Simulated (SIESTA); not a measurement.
Crystal: HPbNO4.

```xyz
7
Lattice="4.2753 -0.0004 0.0064 -2.0840 5.2077 -0.0491 -2.1238 -1.8657 4.9149" Properties=species:S:1:pos:R:3 pbc="T T T"
H     2.2338   -1.5247    4.4769
Pb    0.1373    4.0030    0.6652
N    -2.0197    1.5311    2.4473
O     2.2736    4.7756    0.1022
O    -1.9905    2.6889    2.9560
O     2.2225    1.4102    1.1945
O    -2.0163    0.5081    3.1892
```

The cell was built by a generator and needn't be a form met in nature.

* Program: SIESTA 5.4.2
* Task: relaxation of cell and atoms
* Functional: LDA
* Potentials or basis: PseudoDojo 0.4 standard (LDA files)
* Basis: DZP (energy shift 0.003 Ry; two zetas on semicore shells)
* Grid cutoff: 800 Ry
* Energy shift: 0.003 Ry
* k mesh: 6 × 4 × 4
* Occupations: fermi-dirac, width 0.05 eV
* Spin: no spin polarisation

At the start: pressure -2.4 GPa; volume 15.59 Å³/atom.

Q: How do energy, volume and symmetry change on relaxing?

A: Over 21 steps the energy falls by 41.7 meV/atom and the volume is 12.84 Å³/atom (-17.7 %); space group Cm (No. 8, to 0.05 Å).

The path:
```tsv
step	energy change (eV)	largest force (eV/Å)	pressure (GPa)	volume (Å³)
1	0.0000	0.9708	-2.40	109.13
2	-0.0102	1.1444	-3.93	108.69
3	-0.0325	0.1857	-3.22	108.35
4	-0.0483	0.2255	-2.91	107.60
5	-0.0883	0.2280	-2.36	105.53
6	-0.1079	0.2544	-2.18	104.46
7	-0.1698	0.3527	-2.25	101.07
8	-0.2445	0.3746	0.50	93.52
9	-0.2415	0.0887	-1.42	95.77
10	-0.2609	0.1344	-0.38	92.90
11	-0.2665	0.0873	-0.59	92.79
12	-0.2720	0.0846	-0.49	92.27
13	-0.2853	0.0933	-0.01	90.47
14	-0.2875	0.0215	-0.21	90.65
15	-0.2882	0.0229	-0.07	90.34
16	-0.2886	0.0161	-0.02	90.26
17	-0.2890	0.0170	0.02	90.14
18	-0.2899	0.0176	0.03	90.08
19	-0.2913	0.0203	0.07	89.85
20	-0.2919	0.0190	0.05	89.81
21	-0.2921	0.0167	0.03	89.86
```

Final structure:
```xyz
7
Lattice="4.1123 -0.0147 -0.0050 -2.0221 4.7866 0.0319 -2.0491 -1.6371 4.5643" Properties=species:S:1:pos:R:3 pbc="T T T"
H     2.1381   -1.2693    4.0992
Pb    0.1157    3.5302    0.7922
N    -1.9531    1.4705    2.2933
O     2.1709    4.3601    0.1567
O    -1.9420    2.6300    2.8048
O     2.1424    1.3369    1.0238
O    -1.9471    0.4373    3.0371
```

Caveat: the volume moved by over 15 %; the basis of atomic orbitals isn't converged, which shifts pressures, moduli and gaps.

The LDA cell relaxation behind this (7 atoms in its input) took 3.9 min on 4 MPI ranks of Arm Neoverse V2. Command: `mpirun -n 4 siesta HPbNO4.fdf > HPbNO4.out 2>&1`. The host was shared, so the time is rough.
